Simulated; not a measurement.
# Ti2Pt3: what a guessed cell relaxes into, part 2 of 3

Aim: relax a trial structure of Ti2Pt3 and see where it ends.

DFT PBE, scalar-relativistic, plane waves, PAW.

## 3. Rough relaxation on the coarse mesh

input.yaml

```yaml
crystal:
  lattice:
    - [4.22015741, 0.0, 0.0]
    - [0.0, 4.22015741, 0.0]
    - [0.0, 0.0, 5.21031178]
  atoms:
    - { symbol: Ti, position: [0.0, 0.0, 0.72911622] }
    - { symbol: Ti, position: [0.0, 0.0, 0.27088378] }
    - { symbol: Pt, position: [0.5, 0.0, 0.5] }
    - { symbol: Pt, position: [0.0, 0.5, 0.5] }
    - { symbol: Pt, position: [0.5, 0.5, 0.5] }
basis:
  ecutwfc: 420
kpoints:
  mp_grid: { grid: [4, 4, 4] }
hamiltonian:
  xc: pbe
scf:
  occupations: { method: gaussian, width: 0.1 }
  lower_state_search: "off"
output:
  forces: true
  stress: true
  eigenvalues: true
relax:
  adjacent_minimum: "off"
  f_tol: 0.04
  max_steps: 70
  cell: { stress_tol: 0.4 }
```

Run with:

```sh
> dft run input.yaml --threads 1 --pin off --max-ram 2560MiB --backend cpu --events-out ev --progress --plain --runs-dir out
```

Log:

```text
Warning: RAYON_NUM_THREADS=1 ignored (pool sized by the plan → 1); use --threads N
Engine: dft, aarch64-unknown-linux-gnu
Pseudopotentials: kind: paw
Pseudopotential: Ti, paw, valence charge 12, recommended cutoff 420 eV (normal), Ti.paw
Pseudopotential: Pt, paw, valence charge 18, recommended cutoff 420 eV (normal), Pt.paw
Functional definition: PBE
  parameter kappa = 0.804
  parameter beta = 0.06672455060314922
  exchange = pbe_x(kappa = kappa, mu = beta*pi^2/3)
  correlation = pbe_c(beta = beta)
Crystal: 5 atoms, lattice volume = 92.794 Å³
Basis set: ecut = 420 eV, 1789 PW (Γ), exchange–correlation on 60×60×72 points (8 copies of the dense FFT grid, shifted against one another)
Bands: 47, of which v1, the nominal top of the filled ones, is band 39 counted from 1 (38 counted from 0)
Symmetry: 16 space group operations
Space group: P4/mmm (ITA 123), of the structure as read, at distance tolerance 4.5e-5 Å
k-points: 18 of 64
Non-local potential: Ti, projectors of the file, l = 0: 3, l = 1: 2, l = 2: 3, l = 3: 1
Non-local potential: Pt, projectors of the file, l = 0: 3, l = 1: 2, l = 2: 2, l = 3: 1
PAW form: soft (Blöchl's): semilocal exchange-correlation on the pseudo side does not see the compensation charge
PAW one-centre angular grid: Ti, 590 points (default); XC on 64 Gauss nodes
PAW one-centre angular grid: Pt, 590 points (default); XC on 64 Gauss nodes
Initial density: superposition of atomic densities (neutral atoms: chi_scale 0, normalization atom), corrected by the library's trained network
Initial wavefunctions: pseudopotential atomic-orbital guess
Functional: x = pbe(κ = 0.804, μ = 0.2195149727645171), c = pbe(β = 0.06672455060314922)
SCF iter   1: F=—  HF=-42554.788088 eV  |F-HF|=—  |Δ(HF+E_count)|=         —  Δρ=3.72e-2  dr2=2.62e0  ethr=1.77e-3  ⟨swp⟩=6.8  Hψ=3104  notcnv=0
preconditioner: auto → LDOS  [metal: Δε(μ)=0.001 eV  Ē_g=6.136 eV  σ=0.100 eV  W_gap=0.01  n_scr=28 (ndim 8)  ℏωp=23.8 eV  f_vac=0.138  D(μ)=6.88/eV (n_scr^D=82)  β→1.0]
SCF iter   2: F=—  HF=-42554.810259 eV  |F-HF|=—  |Δ(HF+E_count)|=   2.22e-2  Δρ=3.93e-2  dr2=2.13e0  ethr=1.77e-3  ⟨swp⟩=2.1  Hψ=1392  notcnv=0  defer=23
SCF iter   3: F=—  HF=-42554.593416 eV  |F-HF|=—  |Δ(HF+E_count)|=   2.17e-1  Δρ=1.14e-2  dr2=1.93e-1  ethr=1.77e-3  ⟨swp⟩=2.1  Hψ=962  notcnv=0  defer=24
SCF iter   4: F=—  HF=-42554.586846 eV  |F-HF|=—  |Δ(HF+E_count)|=   6.57e-3  Δρ=2.45e-3  dr2=8.02e-3  ethr=2.48e-4  ⟨swp⟩=1.2  Hψ=980  notcnv=0  defer=24
SCF iter   5: F=—  HF=-42554.586538 eV  |F-HF|=—  |Δ(HF+E_count)|=   3.08e-4  Δρ=8.42e-4  dr2=8.26e-4  ethr=1.03e-5  ⟨swp⟩=2.1  Hψ=1092  notcnv=0  defer=24
SCF iter   6: F=—  HF=-42554.586551 eV  |F-HF|=—  |Δ(HF+E_count)|=   1.24e-5  Δρ=9.00e-4  dr2=1.29e-3  ethr=1.06e-6  ⟨swp⟩=2.0  Hψ=1221  notcnv=0  defer=24
SCF iter   7: F=—  HF=-42554.586503 eV  |F-HF|=—  |Δ(HF+E_count)|=   4.76e-5  Δρ=5.29e-4  dr2=4.89e-4  ethr=1.06e-6  ⟨swp⟩=1.0  Hψ=819  notcnv=0  defer=24
SCF iter   8: F=—  HF=-42554.586465 eV  |F-HF|=—  |Δ(HF+E_count)|=   3.76e-5  Δρ=1.30e-4  dr2=2.91e-5  ethr=6.27e-7  ⟨swp⟩=1.1  Hψ=820  notcnv=0  defer=24
SCF iter   9: F=—  HF=-42554.586413 eV  |F-HF|=—  |Δ(HF+E_count)|=   5.22e-5  Δρ=3.22e-5  dr2=1.59e-6  ethr=3.74e-8  ⟨swp⟩=2.0  Hψ=1112  notcnv=0  defer=24
SCF iter  10: F=—  HF=-42554.586413 eV  |F-HF|=—  |Δ(HF+E_count)|=   3.24e-8  Δρ=1.52e-5  dr2=3.72e-7  ethr=2.04e-9  ⟨swp⟩=1.8  Hψ=898  notcnv=0  defer=24
SCF iter  11: F=-42554.586413 eV  HF=-42554.586413 eV  |F-HF|=1.76e-9  |Δ(HF+E_count)|=   1.82e-8  Δρ=1.39e-6  dr2=2.82e-9  ethr=1.28e-10  ⟨swp⟩=9.9  Hψ=3195  notcnv=0
SCF 1 converged in 11 iterations: F = -42554.586413 eV  dr2 = 2.82e-9
relax step   1: F+E_penalty+E_count = -42554.58641298 eV  Δ(F+E_penalty+E_count) = +0.000e0 eV  max|allowed force component| = 4.142e0 eV/Å  Δτ_max = 0.0000 Å  P = +97.195 GPa  Ω = 92.794 Å³  (11 SCF iters, dr2 threshold 1.00e-7 eV, accepted)
Crystal: 5 atoms, lattice volume = 102.595 Å³
Basis set: ecut = 420 eV, 1993 PW (Γ), exchange–correlation on 60×60×72 points (8 copies of the dense FFT grid, shifted against one another)
Initial density: handed on by an earlier stage of this run
Initial wavefunctions: those handed on with the density
SCF iter   1: F=—  HF=-42561.290423 eV  |F-HF|=—  |Δ(HF+E_count)|=         —  Δρ=5.24e-2  dr2=7.31e0  ethr=3.10e-3  ⟨swp⟩=7.0  Hψ=2934  notcnv=0
preconditioner: auto → LDOS  [insulator: Δε(μ)=0.118 eV  Ē_g=5.854 eV  σ=0.100 eV  W_gap=0.56  n_scr=28 (ndim 8)  ℏωp=22.6 eV  f_vac=0.149  D(μ)=6.35/eV (n_scr^D=64)  ε∞_Penn≈15.9  β→1.0]
SCF iter   2: F=—  HF=-42560.742837 eV  |F-HF|=—  |Δ(HF+E_count)|=   5.48e-1  Δρ=3.98e-2  dr2=1.69e0  ethr=3.10e-3  ⟨swp⟩=2.2  Hψ=1198  notcnv=0  defer=26
SCF iter   3: F=—  HF=-42560.642238 eV  |F-HF|=—  |Δ(HF+E_count)|=   1.01e-1  Δρ=5.37e-3  dr2=2.96e-2  ethr=2.16e-3  ⟨swp⟩=2.1  Hψ=929  notcnv=0  defer=25
SCF iter   4: F=—  HF=-42560.647942 eV  |F-HF|=—  |Δ(HF+E_count)|=   5.70e-3  Δρ=2.85e-3  dr2=9.12e-3  ethr=3.79e-5  ⟨swp⟩=2.0  Hψ=1227  notcnv=0  defer=23
SCF iter   5: F=—  HF=-42560.648429 eV  |F-HF|=—  |Δ(HF+E_count)|=   4.87e-4  Δρ=1.31e-3  dr2=1.93e-3  ethr=1.17e-5  ⟨swp⟩=2.0  Hψ=965  notcnv=0  defer=23
SCF iter   6: F=—  HF=-42560.648731 eV  |F-HF|=—  |Δ(HF+E_count)|=   3.01e-4  Δρ=6.48e-4  dr2=5.36e-4  ethr=2.48e-6  ⟨swp⟩=2.0  Hψ=885  notcnv=0  defer=23
SCF iter   7: F=—  HF=-42560.648733 eV  |F-HF|=—  |Δ(HF+E_count)|=   2.63e-6  Δρ=5.02e-4  dr2=4.08e-4  ethr=6.88e-7  ⟨swp⟩=2.0  Hψ=948  notcnv=0  defer=23
SCF iter   8: F=—  HF=-42560.648810 eV  |F-HF|=—  |Δ(HF+E_count)|=   7.71e-5  Δρ=2.83e-4  dr2=1.06e-4  ethr=5.24e-7  ⟨swp⟩=1.7  Hψ=880  notcnv=0  defer=23
SCF iter   9: F=—  HF=-42560.648806 eV  |F-HF|=—  |Δ(HF+E_count)|=   4.50e-6  Δρ=9.27e-5  dr2=9.49e-6  ethr=1.35e-7  ⟨swp⟩=2.0  Hψ=1012  notcnv=0  defer=23
SCF iter  10: F=—  HF=-42560.648804 eV  |F-HF|=—  |Δ(HF+E_count)|=   1.29e-6  Δρ=2.26e-5  dr2=5.58e-7  ethr=1.22e-8  ⟨swp⟩=2.0  Hψ=1239  notcnv=0  defer=23
SCF iter  11: F=-42560.648805 eV  HF=-42560.648805 eV  |F-HF|=2.94e-9  |Δ(HF+E_count)|=   1.27e-7  Δρ=5.99e-6  dr2=4.42e-8  ethr=6.41e-10  ⟨swp⟩=10.0  Hψ=3224  notcnv=0
the search or the solves at the SCF's close seem to have found levels that the self-consistency loop had missed (the run counts 1). By its estimate they hold under 1e-12 electrons; where the run keeps them, the occupations were computed again with them
SCF 2 converged in 11 iterations: F = -42560.648805 eV  dr2 = 4.42e-8
relax step   2: F+E_penalty+E_count = -42560.64880453 eV  Δ(F+E_penalty+E_count) = -6.062e0 eV  max|allowed force component| = 1.257e0 eV/Å  Δτ_max = 0.0284 Å  P = +50.203 GPa  Ω = 102.595 Å³  energy of the carried Pulay correction = -4.581e-3 eV  (11 SCF iters, dr2 threshold 5.00e-7 eV, accepted)
Crystal: 5 atoms, lattice volume = 113.124 Å³
Basis set: ecut = 420 eV, 2209 PW (Γ), exchange–correlation on 60×60×72 points (8 copies of the dense FFT grid, shifted against one another)
SCF iter   1: F=—  HF=-42564.351511 eV  |F-HF|=—  |Δ(HF+E_count)|=         —  Δρ=4.83e-2  dr2=7.61e0  ethr=3.10e-3  ⟨swp⟩=6.8  Hψ=2940  notcnv=0
preconditioner: auto → LDOS  [metal: Δε(μ)=0.036 eV  Ē_g=5.189 eV  σ=0.100 eV  W_gap=0.20  n_scr=28 (ndim 8)  ℏωp=21.5 eV  f_vac=0.169  D(μ)=6.18/eV (n_scr^D=64)  β→1.0]
SCF iter   2: F=—  HF=-42563.887199 eV  |F-HF|=—  |Δ(HF+E_count)|=   4.64e-1  Δρ=4.28e-2  dr2=3.42e0  ethr=3.10e-3  ⟨swp⟩=2.2  Hψ=1168  notcnv=0  defer=25
SCF iter   3: F=—  HF=-42563.754961 eV  |F-HF|=—  |Δ(HF+E_count)|=   1.32e-1  Δρ=6.36e-3  dr2=2.22e-2  ethr=3.10e-3  ⟨swp⟩=1.9  Hψ=907  notcnv=0  defer=23
SCF iter   4: F=—  HF=-42563.752124 eV  |F-HF|=—  |Δ(HF+E_count)|=   2.84e-3  Δρ=3.96e-3  dr2=3.40e-2  ethr=2.84e-5  ⟨swp⟩=2.2  Hψ=1298  notcnv=0  defer=23
SCF iter   5: F=—  HF=-42563.752692 eV  |F-HF|=—  |Δ(HF+E_count)|=   5.68e-4  Δρ=3.98e-3  dr2=3.14e-2  ethr=2.84e-5  ⟨swp⟩=1.7  Hψ=918  notcnv=0  defer=22
SCF iter   6: F=—  HF=-42563.751543 eV  |F-HF|=—  |Δ(HF+E_count)|=   1.15e-3  Δρ=1.18e-3  dr2=2.63e-3  ethr=2.84e-5  ⟨swp⟩=1.1  Hψ=836  notcnv=0  defer=22
SCF iter   7: F=—  HF=-42563.751426 eV  |F-HF|=—  |Δ(HF+E_count)|=   1.17e-4  Δρ=6.21e-4  dr2=6.47e-4  ethr=3.38e-6  ⟨swp⟩=1.1  Hψ=825  notcnv=0  defer=22
SCF iter   8: F=—  HF=-42563.751446 eV  |F-HF|=—  |Δ(HF+E_count)|=   2.00e-5  Δρ=8.70e-4  dr2=1.45e-3  ethr=8.30e-7  ⟨swp⟩=1.8  Hψ=891  notcnv=0  defer=22
SCF iter   9: F=—  HF=-42563.751403 eV  |F-HF|=—  |Δ(HF+E_count)|=   4.26e-5  Δρ=5.65e-4  dr2=6.42e-4  ethr=8.30e-7  ⟨swp⟩=1.0  Hψ=824  notcnv=0  defer=22
SCF iter  10: F=—  HF=-42563.751367 eV  |F-HF|=—  |Δ(HF+E_count)|=   3.61e-5  Δρ=7.91e-5  dr2=1.42e-5  ethr=8.24e-7  ⟨swp⟩=1.0  Hψ=824  notcnv=0  defer=22
SCF iter  11: F=—  HF=-42563.751826 eV  |F-HF|=—  |Δ(HF+E_count)|=   4.58e-4  Δρ=9.90e-6  dr2=1.03e-7  ethr=6.41e-10  ⟨swp⟩=9.2  Hψ=3769  notcnv=0
SCF iter  12: F=-42563.751826 eV  HF=-42563.751826 eV  |F-HF|=1.54e-9  |Δ(HF+E_count)|=   8.60e-8  Δρ=3.51e-6  dr2=1.42e-8  ethr=1.32e-10  ⟨swp⟩=2.0  Hψ=2811  notcnv=0
SCF 3 converged in 12 iterations: F = -42563.751826 eV  dr2 = 1.42e-8
relax step   3: F+E_penalty+E_count = -42563.75182594 eV  Δ(F+E_penalty+E_count) = -3.103e0 eV  max|allowed force component| = 2.042e-1 eV/Å  Δτ_max = 0.0192 Å  P = +22.814 GPa  Ω = 113.124 Å³  energy of the carried Pulay correction = -9.021e-3 eV  (12 SCF iters, dr2 threshold 5.00e-7 eV, accepted)
[... from here on, the SCF cycles and remarks between the steps are left out ...]
relax step   4: F+E_penalty+E_count = -42565.10277779 eV  Δ(F+E_penalty+E_count) = -1.351e0 eV  max|allowed force component| = 3.206e-2 eV/Å  Δτ_max = 0.0850 Å  P = +6.127 GPa  Ω = 124.741 Å³  energy of the carried Pulay correction = -1.343e-2 eV  (9 SCF iters, dr2 threshold 5.00e-7 eV, accepted)
relax step   5: F+E_penalty+E_count = -42565.26266920 eV  Δ(F+E_penalty+E_count) = -1.599e-1 eV  max|allowed force component| = 1.890e-1 eV/Å  Δτ_max = 0.0177 Å  P = +0.909 GPa  Ω = 124.219 Å³  energy of the carried Pulay correction = -1.324e-2 eV  (8 SCF iters, dr2 threshold 5.00e-7 eV, accepted)
relax step   6: F+E_penalty+E_count = -42565.26534056 eV  Δ(F+E_penalty+E_count) = -2.671e-3 eV  max|allowed force component| = 2.187e-1 eV/Å  Δτ_max = 0.0311 Å  P = -0.120 GPa  Ω = 126.982 Å³  energy of the carried Pulay correction = -1.422e-2 eV  (8 SCF iters, dr2 threshold 5.00e-7 eV, accepted)
relax step   7: F+E_penalty+E_count = -42565.26822798 eV  Δ(F+E_penalty+E_count) = -2.887e-3 eV  max|allowed force component| = 4.681e-2 eV/Å  Δτ_max = 0.0141 Å  P = -0.160 GPa  Ω = 126.515 Å³  energy of the carried Pulay correction = -1.406e-2 eV  (7 SCF iters, dr2 threshold 5.00e-7 eV, accepted)
relax step   8: F+E_penalty+E_count = -42565.26871643 eV  Δ(F+E_penalty+E_count) = -4.884e-4 eV  max|allowed force component| = 2.825e-4 eV/Å  Δτ_max = 0.0001 Å  P = +0.011 GPa  Ω = 126.073 Å³  energy of the carried Pulay correction = -1.390e-2 eV  (8 SCF iters, dr2 threshold 1.37e-7 eV, accepted)
relax step   9: F+E_penalty+E_count = -42565.43898562 eV  Δ(F+E_penalty+E_count) = -1.703e-1 eV  max|allowed force component| = 1.973e-2 eV/Å  Δτ_max = 0.0000 Å  P = +2.458 GPa  Ω = 126.073 Å³  stress off target by 3.37e0 GPa  SCF on the basis re-selected at this cell (its energy is not comparable with the rows above)  (9 SCF iters)
relax step  10: F+E_penalty+E_count = -42565.46373103 eV  Δ(F+E_penalty+E_count) = -2.475e-2 eV  max|allowed force component| = 1.158e-2 eV/Å  Δτ_max = 0.0083 Å  P = +0.502 GPa  Ω = 128.720 Å³  energy of the carried Pulay correction = -7.308e-4 eV  (9 SCF iters, dr2 threshold 5.00e-7 eV, accepted)
relax step  11: F+E_penalty+E_count = -42565.46468110 eV  Δ(F+E_penalty+E_count) = -9.501e-4 eV  max|allowed force component| = 1.429e-3 eV/Å  Δτ_max = 0.0029 Å  P = +0.003 GPa  Ω = 129.665 Å³  energy of the carried Pulay correction = -1.007e-3 eV  (7 SCF iters, dr2 threshold 5.00e-7 eV, accepted)
iter 1 solved again at ethr=8.67e-8 eV; its pass at ethr=3.10e-3 eV (dr2=6.76e-5 eV) is discarded
SCF iter   1: F=—  HF=-42565.464832 eV  |F-HF|=—  |Δ(HF+E_count)|=         —  Δρ=1.44e-4  dr2=1.69e-6  ethr=8.67e-8  ⟨swp⟩=4.0  Hψ=5349  notcnv=0
preconditioner: auto → LDOS  [metal: Δε(μ)=0.033 eV  Ē_g=4.054 eV  σ=0.100 eV  W_gap=0.18  n_scr=28 (ndim 8)  ℏωp=20.1 eV  f_vac=0.198  D(μ)=8.54/eV (n_scr^D=80)  β→1.0]
SCF iter   2: F=—  HF=-42565.465527 eV  |F-HF|=—  |Δ(HF+E_count)|=   6.95e-4  Δρ=1.27e-5  dr2=3.05e-7  ethr=2.17e-9  ⟨swp⟩=2.3  Hψ=1556  notcnv=0
SCF iter   3: F=—  HF=-42565.465527 eV  |F-HF|=—  |Δ(HF+E_count)|=   7.92e-8  Δρ=7.00e-6  dr2=7.87e-8  ethr=3.91e-10  ⟨swp⟩=2.0  Hψ=1255  notcnv=0
SCF iter   4: F=—  HF=-42565.465527 eV  |F-HF|=—  |Δ(HF+E_count)|=   6.20e-8  Δρ=4.20e-6  dr2=3.65e-8  ethr=1.01e-10  ⟨swp⟩=2.0  Hψ=1222  notcnv=0
SCF iter   5: F=—  HF=-42565.465527 eV  |F-HF|=—  |Δ(HF+E_count)|=   2.05e-7  Δρ=3.50e-6  dr2=1.47e-8  ethr=4.68e-11  ⟨swp⟩=1.1  Hψ=847  notcnv=0
SCF iter   6: F=-42565.465527 eV  HF=-42565.465527 eV  |F-HF|=1.55e-8  |Δ(HF+E_count)|=   1.90e-7  Δρ=1.22e-6  dr2=1.99e-9  ethr=4.10e-12  ⟨swp⟩=3.4  Hψ=3080  notcnv=0
SCF 12 converged in 6 iterations: F = -42565.465527 eV  dr2 = 1.99e-9
relax step  12: F+E_penalty+E_count = -42565.46552676 eV  Δ(F+E_penalty+E_count) = -8.457e-4 eV  max|allowed force component| = 1.292e-3 eV/Å  Δτ_max = 0.0000 Å  P = -0.016 GPa  Ω = 129.665 Å³  stress off target by 1.96e-2 GPa  SCF on the basis re-selected at this cell (its energy is not comparable with the rows above)  (6 SCF iters)
basis re-selected at this cell: Δ(F+E_penalty+E_count) = -8.457e-4 eV, ΔP = -0.018 GPa vs the last step (what re-selecting the basis moved, of the pressure what is left beyond the Pulay correction that the steps carried, after the strain that the cell walked since its last selection, with what the two solves' SCF thresholds leave and, on support functions, any second-order correction that the steps lacked; it is no measure of the basis error at this ecutwfc). This SCF's stress stands 1.96e-2 GPa from its target on what of the cell is left free (relax.cell.stress_tol is 4.00e-1 GPa) and its largest allowed force component is 1.29e-3 eV/Å (relax.f_tol is 4.00e-2 eV/Å): within both
SCF converged after 6 iterations
Free energy (F): -42565.465527 eV
Harris-Foulkes:  -42565.465527 eV  (|F-HF|=1.55e-8)
Internal energy: -42565.422804 eV  (E = F + TS)
E sigma→0 (E₀):  -42565.444166 eV
Entropy (-TS):   -0.042722 eV (-8.544 meV/atom)
Fermi energy:    10.149471 eV
--- Per-component energies (eV) ---
  E_band       = -1476.092786
  E_kinetic    = 2461.336577
  E_local      = -11813.146808  (includes V_loc(G=0)·N_el)
  E_nonlocal   = 621.200492
  E_hartree    = 4809.578462
  E_xc         = -977.442000
  E_vxc        = -1148.070356  (∫ρ·V_xc dr)
  E_paw        = -30461.742160  (= ΣΔE_a)
  E_vpaw       = -1216.569584  (= ΣTr[D̂ρ^β])
  E_aug_tail   = 0.000848  (compensation charges beyond the density's cutoff)
  E_ewald      = -7205.208215
  E_smearing   = -0.042722  (= −TS)
  E_closure    = 0.000000  (closes the sum)
  Σ components = -42565.465527   (vs F -42565.465527, Δ=0.00e0)
--- Forces (eV/Å), atoms counted from 1 ---
  atom   1  Ti     0.00000000     0.00000000    -0.00129210
  atom   2  Ti     0.00000000     0.00000000     0.00129210
  atom   3  Pt     0.00000000     0.00000000     0.00000000
  atom   4  Pt     0.00000000     0.00000000     0.00000000
  atom   5  Pt     0.00000000     0.00000000     0.00000000
  max |Σ_I F_I| component: 2.52e-29 eV/Å
--- Stress (GPa, compression-positive) ---
       -0.019613       0.000000       0.000000
        0.000000      -0.019613       0.000000
        0.000000       0.000000      -0.007863
  P = ⅓ Tr σ = -0.0157 GPa (-0.157 kbar)
--- Band table (eV; the first three rows and the last of 18) ---
  k-point 0: bands = ["-88.0957", "-88.0932", "-87.5429", "-47.1437", "-46.7947", "-42.6695", "-42.6695", "-42.4297", "-42.4297", "-42.0904", "-42.0855", "-41.8039", "-41.8039", "-41.3803", "-23.9606", "-23.4478", "-23.4478", "-23.2149", "-23.2149", "-22.2823", "2.8224", "4.0789", "4.3502", "5.1746", "6.0282", "6.0282", "6.8768", "6.8930", "7.4710", "7.4710", "7.8467", "8.2274", "8.6519", "8.7258", "8.7258", "9.2262", "9.8133", "10.1046", "10.1046", "10.3256", "10.8792", "11.3719", "11.3719", "11.4515", "11.6802", "12.8278", "13.0300"]
  k-point 1: bands = ["-88.0957", "-88.0932", "-87.5429", "-47.1369", "-46.8020", "-42.6695", "-42.6695", "-42.4297", "-42.4297", "-42.0904", "-42.0855", "-41.8039", "-41.8039", "-41.3803", "-23.9005", "-23.4414", "-23.4414", "-23.2216", "-23.2216", "-22.3529", "2.8791", "4.0796", "4.3552", "5.2637", "6.0012", "6.0012", "6.9504", "7.0228", "7.4586", "7.4586", "7.9253", "8.2275", "8.7755", "8.8457", "8.8457", "9.2855", "9.8232", "9.8836", "10.1036", "10.1036", "10.6875", "11.3394", "11.4811", "11.4811", "11.7589", "12.4031", "12.7724"]
  k-point 2: bands = ["-88.0957", "-88.0932", "-87.5429", "-47.1299", "-46.8095", "-42.6695", "-42.6695", "-42.4297", "-42.4297", "-42.0904", "-42.0856", "-41.8039", "-41.8039", "-41.3803", "-23.8345", "-23.4346", "-23.4346", "-23.2287", "-23.2287", "-22.4294", "2.9354", "4.0803", "4.3603", "5.3620", "5.9748", "5.9748", "7.0045", "7.3071", "7.4471", "7.4471", "8.0260", "8.2277", "8.3110", "8.9767", "8.9767", "9.3304", "9.8337", "10.1025", "10.1025", "10.4761", "10.5702", "11.1684", "11.2570", "11.5725", "11.5725", "11.8074", "12.5533"]
  k-point 17: bands = ["-88.0934", "-88.0934", "-87.5451", "-47.1334", "-46.8089", "-42.4745", "-42.4618", "-42.4324", "-42.4220", "-42.0868", "-42.0868", "-42.0178", "-42.0178", "-41.3845", "-23.8286", "-23.4463", "-23.4463", "-23.2252", "-23.2252", "-22.4297", "5.2267", "5.2267", "6.3402", "6.5799", "6.5799", "6.5842", "6.7096", "6.7168", "6.9405", "7.0447", "7.7287", "7.7287", "7.7903", "7.7903", "7.8688", "8.7351", "8.7351", "8.7432", "10.2804", "10.2974", "10.5300", "10.6999", "10.9382", "10.9382", "11.4630", "11.6401", "11.7927"]
--- Relaxed structure (10 steps of the walk, 10 accepted, 2 SCFs on fresh bases) ---
  F+E_penalty+E_count = -42565.46552676 eV   max|allowed force component| = 1.292e-3 eV/Å   (the final SCF, on the basis selected at the relaxed cell)
  cell:  # Å, volume = 129.6651 Å³
    - [4.995543542364588, -3.352098176089907e-34, 0.0]
    - [-3.352098176089907e-34, 4.995543542364588, 0.0]
    - [0.0, 0.0, 5.1958633488801835]
  atoms:
    - { symbol: Ti, position: [4.093018935216216e-34, -1.0196893862995103e-34, 0.712529903097686] }
    - { symbol: Ti, position: [3.864836694925416e-34, -1.0838656413812976e-34, 0.28747009690231395] }
    - { symbol: Pt, position: [0.5, 7.059388058996607e-35, 0.5] }
    - { symbol: Pt, position: [-1.4817584228883788e-33, 0.5, 0.5] }
    - { symbol: Pt, position: [0.5, 0.5, 0.5] }
```

Run time: 2.1 min. Hardware: 1 thread of Arm Neoverse N1, shared host; peak memory 0.43 GiB.

Step by step:

| step | E - E(step 1) (eV/cell) | largest force component (eV/Å) | pressure (GPa) | volume (Å³) |
| --- | --- | --- | --- | --- |
| 1 | 0.0000 | 4.1423 | 97.19 | 92.79 |
| 2 | -6.0624 | 1.2573 | 50.20 | 102.59 |
| 3 | -9.1654 | 0.2042 | 22.81 | 113.12 |
| 4 | -10.5164 | 0.0321 | 6.13 | 124.74 |
| 5 | -10.6763 | 0.1890 | 0.91 | 124.22 |
| 6 | -10.6789 | 0.2187 | -0.12 | 126.98 |
| 7 | -10.6818 | 0.0468 | -0.16 | 126.51 |
| 8 | -10.6823 | 0.0003 | 0.01 | 126.07 |
| 9 | -10.8526 | 0.0197 | 2.46 | 126.07 |
| 10 | -10.8773 | 0.0116 | 0.50 | 128.72 |
| 11 | -10.8783 | 0.0014 | 0.00 | 129.67 |
| 12 | -10.8791 | 0.0013 | -0.02 | 129.67 |

Step 1 is the start. Steps 9, 12 each repeat the geometry before them on a plane-wave basis chosen anew, so the energy can jump there without any move.

|  | before | after | change |
| --- | --- | --- | --- |
| a (Å) | 4.220 | 4.996 | +18.4 % |
| b (Å) | 4.220 | 4.996 | +18.4 % |
| c (Å) | 5.210 | 5.196 | -0.3 % |
| volume (Å³/atom) | 18.56 | 25.93 | +39.7 % |
| shortest distance (Å) | 2.110 | 2.209 | +4.7 % |
| space group (0.01 Å) | P4/mmm | P4/mmm | same |

Forces and stress were held to the start's 16 operations: a distortion of lower symmetry was not tested.

[end of part 2 of 3]
